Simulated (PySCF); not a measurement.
# C2H5FSe: geometry, electronic excitations

Wanted: the electronic excitations of C2H5FSe (`C[Se]CF`), by calculation.

Programs: PySCF 2.14.0, with density-fitted response routines of our own. Each step states its level of theory. These are calculated values for one molecule in the gas phase, unless marked as measured. Atoms are numbered from 0 throughout.

### Step 1. Starting geometry

9 atoms, charge 0, multiplicity 1; geometry from: GFN2-xTB. The atoms were then displaced at random by about 0.03 Å, so the start is not that level's minimum.

Bonds of the start (Å): C0–Se1 1.89, Se1–C2 1.92, C2–F3 1.35, C0–H4 1.02, C0–H5 1.15, C0–H6 1.15, C2–H7 1.12, C2–H8 1.11.

### Step 2. Optimising the geometry at PBE0-D3(BJ)/def2-SVP

The job: settings as JSON, then the geometry in Å.

```
{"job": {"xc": "PBE0", "basis": "def2-SVP", "d3": "d3bj", "grid": 1, "shake": 0.03, "kind": "geom"}, "charge": 0, "multiplicity": 1}
C     -1.378320     0.070090    -0.166990
Se     0.065590    -0.412650    -1.282520
C      1.390860    -0.114500     0.072780
F      1.366470    -0.947890     1.132930
H     -1.478140    -0.497750     0.678490
H     -2.350220     0.011150    -0.778750
H     -1.308260     1.191000     0.085250
H      1.424370     0.932650     0.463680
H      2.427520    -0.289550    -0.280870
```

Started as:

```sh
$ OMP_NUM_THREADS=1 python probes_run.py task.json out
```

One launch serves the whole session: the jobs run in the order shown.

Output:

```text
step   0  E = -2579.68439477  max force = 0.076008
step   1  E = -2579.69917686  max force = 0.009569
step   2  E = -2579.70023126  max force = 0.002298
step   3  E = -2579.70029836  max force = 0.000827
step   4  E = -2579.70030875  max force = 0.000342
optimisation converged
```

Run time: 16 s. Hardware: 1 thread of Arm Neoverse V1, shared host; peak memory 0.38 GiB.

Relaxation path:

| step | energy from step 0 (eV) | largest force component (eV/Å) |
| --- | --- | --- |
| 0 | 0.0000 | 3.9085 |
| 1 | -0.4022 | 0.4921 |
| 2 | -0.4309 | 0.1182 |
| 3 | -0.4328 | 0.0425 |
| 4 | -0.4330 | 0.0176 |

Close pairs (by a distance rule), those that changed most:

| bond | before (Å) | after (Å) | change (Å) |
| --- | --- | --- | --- |
| C0–H4 | 1.023 | 1.097 | +0.074 |
| C0–Se1 | 1.887 | 1.942 | +0.055 |
| C0–H6 | 1.151 | 1.099 | -0.052 |
| C0–H5 | 1.150 | 1.098 | -0.052 |
| C2–H7 | 1.118 | 1.102 | -0.016 |
| Se1–C2 | 1.919 | 1.935 | +0.016 |
| C2–F3 | 1.349 | 1.364 | +0.015 |
| C2–H8 | 1.109 | 1.102 | -0.007 |

The final coordinates are the input of the step that follows.

| at the end point | value |
| --- | --- |
| point group (found at 0.08 Å tolerance) | C1 |
| rotational constants (GHz, main isotopes) | 7.672, 3.232, 2.507 |
| dipole moment (D) | 1.46 |

### Step 3. Ultraviolet spectrum: PBE0/aug-cc-pVDZ

The job: settings as JSON, then the geometry in Å.

```
{"job": {"kind": "uv", "xc": "PBE0", "basis": "aug-cc-pVDZ"}, "charge": 0, "multiplicity": 1}
C     -1.406678     0.134306    -0.190984
Se     0.115853    -0.418725    -1.262591
C      1.446873    -0.123646     0.110689
F      1.306876    -0.972418     1.168762
H     -1.465440    -0.489870     0.709327
H     -2.307399    -0.017749    -0.800413
H     -1.326467     1.195699     0.082474
H      1.369299     0.913251     0.475213
H      2.426954    -0.278299    -0.368476
```

With the program's defaults for keys left out, this is: TDDFT PBE0/aug-cc-pVDZ, vertical, gas phase, core orbitals frozen in the response.

Output:

```text
coarse grid: 35352 points
cycle   1  E = -2580.0887705106  dE = -6.279e-01  |g| = 4.125e-01  |ddm| = 5.540e+00
cycle   2  E = -2580.0575180268  dE =  3.125e-02  |g| = 6.080e-01  |ddm| = 1.223e+00
cycle   3  E = -2580.1215029111  dE = -6.398e-02  |g| = 4.251e-02  |ddm| = 6.664e-01
cycle   4  E = -2580.1218926544  dE = -3.897e-04  |g| = 1.371e-02  |ddm| = 1.066e-01
cycle   5  E = -2580.1219363815  dE = -4.373e-05  |g| = 4.287e-03  |ddm| = 3.526e-02
cycle   6  E = -2580.1219407144  dE = -4.333e-06  |g| = 1.585e-03  |ddm| = 9.115e-03
final grid: 73960 points
cycle   7  E = -2580.1219638886  dE =  5.757e-07  |g| = 2.160e-03  |ddm| = 6.757e-03
cycle   8  E = -2580.1219625352  dE =  1.353e-06  |g| = 3.080e-03  |ddm| = 8.253e-03
cycle   9  E = -2580.1219651976  dE = -2.662e-06  |g| = 1.126e-04  |ddm| = 4.903e-03
cycle  10  E = -2580.1219652005  dE = -2.898e-09  |g| = 1.871e-05  |ddm| = 2.410e-04
cycle  11  E = -2580.1219652005  dE = -7.685e-11  |g| = 3.653e-06  |ddm| = 2.365e-05
converged SCF energy = -2580.1219652005

Static polarisability (au): isotropic 56.427, principal 48.442 56.294 64.544

Singlet excitations
state   eV       nm        f      main configurations
  1   4.8895    253.6   0.00065   H->L 0.86
  2   5.5010    225.4   0.02553   H->L+1 0.90
  3   5.8946    210.3   0.02346   H->L+2 0.92
  4   6.3453    195.4   0.01236   H->L+3 0.94
  5   6.4596    191.9   0.00832   H->L+4 0.82, H->L+5 0.08
  6   6.6333    186.9   0.00956   H->L+5 0.82, H->L+4 0.08
  7   6.9409    178.6   0.02667   H->L+7 0.69, H->L+6 0.17
  8   7.0271    176.4   0.00340   H->L+6 0.81, H->L+7 0.17
  9   7.5170    164.9   0.09696   H-1->L 0.71, H->L+8 0.19
 10   7.6161    162.8   0.07545   H->L+8 0.78, H-1->L 0.17

Triplet excitations (Tamm-Dancoff, eV): 4.4262 5.2783 5.4809 6.1657
```

It took 13 s on 1 thread of Arm Neoverse V1, shared host; peak memory 0.61 GiB.

Frontier orbitals and where they lie:

| orbital | eV | atoms |
| --- | --- | --- |
| HOMO−3 | -10.54 | F3 44 %, C2 20 %, Se1 13 % |
| HOMO−2 | -9.64 | C2 23 %, C0 22 %, Se1 21 % |
| HOMO−1 | -8.76 | Se1 49 %, C2 18 %, F3 14 % |
| HOMO | -6.55 | Se1 77 %, C0 9 %, C2 8 % |
| LUMO | -0.23 | Se1 37 %, H5 16 %, C0 12 % |
| LUMO+1 | -0.05 | H7 28 %, H8 24 %, H6 15 % |
| LUMO+2 | 0.48 | Se1 42 %, C0 18 %, C2 16 % |

With each of the 10 states as a Gaussian band of 0.4 eV half-width at 1/e, the curve within the window shown has maxima at 217 nm (ε 1,600), 165 nm (ε 7,000) L/(mol cm). Beyond the last state computed it falls off for lack of states. The curve at chosen wavelengths:

(nm, ε (L/mol/cm)): (157, 3195), (162, 6431), (168, 6212), (173, 3839), (178, 2383), (183, 1873), (189, 1625), (194, 1485), (199, 1402), (205, 1431), (210, 1529), (215, 1603), (220, 1582), (226, 1393), (231, 1122), (236, 813), (241, 532), (247, 286), (252, 161), (257, 89), (263, 45), (268, 27), (273, 16), (278, 10), (284, 5), (289, 3)

Ground-state properties from the same run:

| property | computed |
| --- | --- |
| dipole moment (D) | 1.49 |
| polarisability (Å³) | 8.36 |
| HOMO–LUMO gap (eV) | 6.32 |
| −ε(HOMO) (eV) | 6.55 |

### Step 4. TDDFT and polarisability: PBE0/def2-TZVPD

Settings changed since step 3:

```diff
@@ -1,2 +1,2 @@
-{"job": {"kind": "uv", "xc": "PBE0", "basis": "aug-cc-pVDZ"}, "charge": 0, "multiplicity": 1}
+{"job": {"kind": "uv", "xc": "PBE0", "basis": "def2-TZVPD"}, "charge": 0, "multiplicity": 1}
 C     -1.406678     0.134306    -0.190984
```

With the program's defaults for keys left out, this is: TDDFT PBE0/def2-TZVPD, vertical, gas phase, core orbitals frozen in the response.

Output:

```text
coarse grid: 35352 points
cycle   1  E = -2580.1633254888  dE = -6.615e-01  |g| = 5.274e-01  |ddm| = 2.415e+00
cycle   2  E = -2580.1244327180  dE =  3.889e-02  |g| = 7.257e-01  |ddm| = 6.881e-01
cycle   3  E = -2580.2028038447  dE = -7.837e-02  |g| = 8.833e-02  |ddm| = 3.609e-01
cycle   4  E = -2580.2039677231  dE = -1.164e-03  |g| = 1.256e-02  |ddm| = 6.872e-02
cycle   5  E = -2580.2039843038  dE = -1.658e-05  |g| = 6.005e-03  |ddm| = 1.331e-02
cycle   6  E = -2580.2039930009  dE = -8.697e-06  |g| = 1.280e-03  |ddm| = 5.176e-03
final grid: 73960 points
cycle   7  E = -2580.2040191301  dE =  3.100e-07  |g| = 1.700e-03  |ddm| = 7.016e-03
cycle   8  E = -2580.2040182883  dE =  8.417e-07  |g| = 2.460e-03  |ddm| = 3.149e-03
cycle   9  E = -2580.2040199162  dE = -1.628e-06  |g| = 9.439e-05  |ddm| = 1.829e-03
cycle  10  E = -2580.2040199177  dE = -1.496e-09  |g| = 2.561e-05  |ddm| = 8.616e-05
cycle  11  E = -2580.2040199178  dE = -1.037e-10  |g| = 3.881e-06  |ddm| = 1.566e-05
converged SCF energy = -2580.2040199178

Static polarisability (au): isotropic 56.995, principal 49.291 56.658 65.037

Singlet excitations
state   eV       nm        f      main configurations
  1   4.9033    252.9   0.00066   H->L 0.95
  2   5.7886    214.2   0.03917   H->L+1 0.90, H->L+2 0.08
  3   5.9201    209.4   0.01627   H->L+2 0.89, H->L+1 0.08
  4   6.4917    191.0   0.01683   H->L+3 0.95
  5   6.6951    185.2   0.01009   H->L+4 0.93
  6   6.9087    179.5   0.01136   H->L+5 0.91
  7   7.0803    175.1   0.02327   H->L+6 0.84
  8   7.5177    164.9   0.08691   H-1->L 0.50, H->L+7 0.27, H->L+6 0.08
  9   7.6409    162.3   0.07025   H->L+7 0.60, H-1->L 0.29
 10   7.7292    160.4   0.07035   H->L+8 0.87

Triplet excitations (Tamm-Dancoff, eV): 4.4175 5.3408 5.6634 6.2283
```

Run time: 23 s. Hardware: 1 thread of Arm Neoverse V1, shared host; peak memory 0.75 GiB.

This run: HOMO -6.57 eV, LUMO -0.17 eV; lowest singlet 4.90 eV.

### Step 5. Side by side: electronic excitations

Excitations and ground-state properties, with basis size and wall time:

| run | lowest singlet (eV) | brightest (eV) | f | gap (eV) | α (Å³) | μ (D) | functions | time |
| --- | --- | --- | --- | --- | --- | --- | --- | --- |
| PBE0/aug-cc-pVDZ | 4.89 | 7.52 | 0.097 | 6.32 | 8.36 | 1.49 | 150 | 13 s |
| PBE0/def2-TZVPD | 4.90 | 7.52 | 0.087 | 6.40 | 8.45 | 1.47 | 216 | 23 s |

### Step 6. Summary of results

| quantity | value |
| --- | --- |
| point group | C1 |
| rotational constants (main isotopes) | 7.67, 3.23, 2.51 GHz |
| lowest singlet (PBE0/aug-cc-pVDZ) | 4.89 eV (254 nm), f = 0.001 |
| brightest single state of those computed | state 9, 7.52 eV, f = 0.097 |
| lowest triplet | 4.43 eV |
| range of the lowest singlet | 4.89 to 4.90 eV |

**Reading.** The start was shaken at random, so part of the energy gained undoes that. Over 4 steps the energy fell by 0.433 eV; of the close pairs, C0–H4 changed most, 1.023 to 1.097 Å. No frequency check was run at this level, so the end point may be a saddle. The first singlet state (HOMO→LUMO 0.86) lies at 4.89 eV and is dark; of the 10 states computed, the strongest absorption comes from state 9 at 7.52 eV (the last state computed is bright too, and its partners may lie past the list). The lowest triplet lies 0.46 eV below the lowest singlet (triplets in Tamm-Dancoff, singlets in full TDDFT). States above −ε(HOMO) lie where TDDFT describes them poorly and they hang on the basis; the brightest is among them. The lowest singlet runs from 4.89 eV (PBE0/aug-cc-pVDZ) to 4.90 eV (PBE0/def2-TZVPD), while the orbital gap spans 6.32 to 6.40 eV. The lowest state need not be the same one in every run.
